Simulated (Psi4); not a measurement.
# wB97M-V/def2-TZVPP (density fitting, core potential, sweep point 4) run of InNH2F2 (SMILES [NH2][In]([F])[F])

What is the vertical electron affinity of InNH2F2 at wB97M-V/def2-TZVPP (density fitting, core potential, sweep point 4)? 

The results are computed with Psi4 1.11.

### Step 1. The molecule

InNH2F2: 6 atoms, total charge 0, spin state singlet. SMILES: `[NH2][In]([F])[F]`. Geometry: relaxed at PBE0-D4/def2-TZVP.

Bond lengths: N1–In2 1.998 Å, In2–F3 1.935 Å, In2–F4 1.935 Å, N1–H5 1.011 Å, N1–H6 1.011 Å. Angles: N1–In2–F3 124.1°, N1–In2–F4 124.1°, F3–In2–F4 111.4°, In2–N1–H5 114.2°, In2–N1–H6 114.2°, H5–N1–H6 109.1°.

### Step 2. The energy at wB97M-V/def2-TZVPP (density fitting, core potential, sweep point 4)

Input file input.dat:

```
memory 1600 mb

molecule mol {
  0 1
  N     -0.259900     1.155100    -0.280600
  In     0.271400    -0.745700     0.029100
  F      1.862900    -1.284900     0.989000
  F     -0.617400    -2.265700    -0.773500
  H      0.031700     1.791300     0.449400
  H     -1.246600     1.285900    -0.459500
  units angstrom
  symmetry c1
}

set basis def2-TZVPP
set puream true
set scf_type df
set dft_radial_points 99
set dft_spherical_points 590

energy_value = energy('wb97m-v')
```

Command:

```sh
$ psi4 input.dat output.dat -n 1
```

output.dat:

```text
[...]
    !!!  WARNING: ECP capability is in beta. Please check occupations closely.  !!!
[...]
  Running in c1 symmetry.
[...]
  Nuclear repulsion =  196.006990082389763
[...]
  Multiplicity = 1
[...]
  Nalpha       = 24
  Nbeta        = 24
[...]
    Number of basis functions: 171
[...]
   @DF-RKS iter   1:  -445.41796499784499   -1.54751e+00   6.16204e-03 ADIIS/DIIS
[...]
   @DF-RKS iter   9:  -445.83965824831859   -2.23969e-07   6.95732e-07 DIIS
[...]
    Orbital Energies [Eh]
    ---------------------
    Doubly Occupied:
       1A    -24.847192     2A    -24.847149     3A    -14.521479
       4A     -4.854045     5A     -3.256372     6A     -3.245025
       7A     -3.243180     8A     -1.249710     9A     -1.247896
      10A     -0.997604    11A     -0.917734    12A     -0.916767
      13A     -0.915922    14A     -0.906172    15A     -0.898114
      16A     -0.606777    17A     -0.576953    18A     -0.511209
      19A     -0.501410    20A     -0.494482    21A     -0.481239
      22A     -0.475060    23A     -0.468002    24A     -0.395700
[...]
  @DF-RKS Final Energy:  -445.83965824831859
   => Energetics <=
    Nuclear Repulsion Energy =            196.0069900823897626
    One-Electron Energy =               -1081.0173327882966987
    Two-Electron Energy =                 471.4721298105753817
    DFT Exchange-Correlation Energy =     -32.4932883459551718
    Empirical Dispersion Energy =           0.0000000000000000
    VV10 Nonlocal Energy =                  0.1918429929682144
    Total Energy =                       -445.8396582483185853
[...]
 Multipole Moments:
 ------------------------------------------------------------------------------------
     Multipole            Electronic (a.u.)      Nuclear  (a.u.)        Total (a.u.)
 ------------------------------------------------------------------------------------
 L = 1.  Multiply by 2.5417464519 to convert [e a0] to [Debye]
 Dipole X            :         -0.0674123           -0.6209711           -0.6883834
 Dipole Y            :         -1.7004858            2.9976563            1.2971705
 Dipole Z            :          1.0355153           -0.7895414            0.2459738
 Magnitude           :                                                    1.4889681
[...]
```

It took 81 s on 1 thread of Intel Xeon 6975P-C (Granite Rapids), shared host; peak memory 1.3 GiB.

### Step 3. The doublet anion

Input file calc.in:

```
memory 1.6 GB

molecule {
  -1 2
  N     -0.259900     1.155100    -0.280600
  In     0.271400    -0.745700     0.029100
  F      1.862900    -1.284900     0.989000
  F     -0.617400    -2.265700    -0.773500
  H      0.031700     1.791300     0.449400
  H     -1.246600     1.285900    -0.459500
  symmetry c1
}

set {
  basis def2-TZVPP
  reference uks
  puream true
  scf_type df
  dft_radial_points 99
  dft_spherical_points 590
  maxiter 100
}

energy('wb97m-v')
print_variables()
```

Command:

```sh
$ psi4 -n 1 calc.in calc.out
```

calc.out:

```text
[...]
    !!!  WARNING: ECP capability is in beta. Please check occupations closely.  !!!
[...]
  Running in c1 symmetry.
[...]
  Nuclear repulsion =  196.006990082389763
[...]
  Multiplicity = 2
[...]
  Nalpha       = 25
  Nbeta        = 24
[...]
    Number of basis functions: 171
[...]
   @DF-UKS iter   1:  -445.28548295828148   -1.41503e+00   6.94381e-03 ADIIS/DIIS
[...]
   @DF-UKS iter  13:  -445.84706647315687   -5.15681e-08   5.23788e-07 DIIS
[...]
   @S^2 Observed:                7.537932789E-01
[...]
    Orbital Energies [Eh]
    ---------------------
    Alpha Occupied:
       1A    -24.625002     2A    -24.624984     3A    -14.293198
       4A     -4.596171     5A     -2.996049     6A     -2.988316
       7A     -2.986328     8A     -1.035226     9A     -1.033380
      10A     -0.779325    11A     -0.661183    12A     -0.660690
      13A     -0.659460    14A     -0.655615    15A     -0.651922
      16A     -0.396487    17A     -0.361506    18A     -0.300128
      19A     -0.293579    20A     -0.282973    21A     -0.268835
      22A     -0.265408    23A     -0.257410    24A     -0.189040
      25A     -0.006112
    Alpha Virtual:
[...]
  @DF-UKS Final Energy:  -445.84706647315687
   => Energetics <=
    Nuclear Repulsion Energy =            196.0069900823897626
    One-Electron Energy =               -1092.1259276266455345
    Two-Electron Energy =                 482.6927691941463081
    DFT Exchange-Correlation Energy =     -32.6141479750131964
    Empirical Dispersion Energy =           0.0000000000000000
    VV10 Nonlocal Energy =                  0.1932498519658297
    Total Energy =                       -445.8470664731568718
  UHF NO Occupations:
  HONO-2 :   23  A 1.9997136
  HONO-1 :   24  A 1.9988097
[...]
 Multipole Moments:
 ------------------------------------------------------------------------------------
     Multipole            Electronic (a.u.)      Nuclear  (a.u.)        Total (a.u.)
 ------------------------------------------------------------------------------------
 L = 1.  Multiply by 2.5417464519 to convert [e a0] to [Debye]
 Dipole X            :          0.5085158           -0.6209711           -0.1124553
 Dipole Y            :         -2.2983558            2.9976563            0.6993005
 Dipole Z            :          0.5581096           -0.7895414           -0.2314318
 Magnitude           :                                                    0.7451362
[...]
```

Wall time 2.1 min (1 thread of Intel Xeon 6975P-C (Granite Rapids), shared host); peak memory 1.3 GiB.

### Step 4. Summary of results

Level: wB97M-V/def2-TZVPP (density fitting, core potential, sweep point 4).

```
                                         quantity          value
                    singlet InNH2F2: total energy  -445.83966 Eh
                   singlet InNH2F2: dipole moment         3.78 D
                     singlet InNH2F2: HOMO energy      -10.77 eV
                     singlet InNH2F2: LUMO energy       -0.34 eV
                   singlet InNH2F2: HOMO–LUMO gap       10.43 eV
                      doublet anion: total energy  -445.84707 Eh
doublet anion: HOMO energy (highest over α and β)       -0.17 eV
 doublet anion: LUMO energy (lowest over α and β)        4.89 eV
                              doublet anion: ⟨S²⟩          0.754
vertical electron affinity (to the doublet anion)       0.202 eV
```

In words: At fixed nuclei the extra electron is bound by 0.20 eV (4.6 kcal/mol). The basis has no diffuse functions, so the error can be as large as this value.
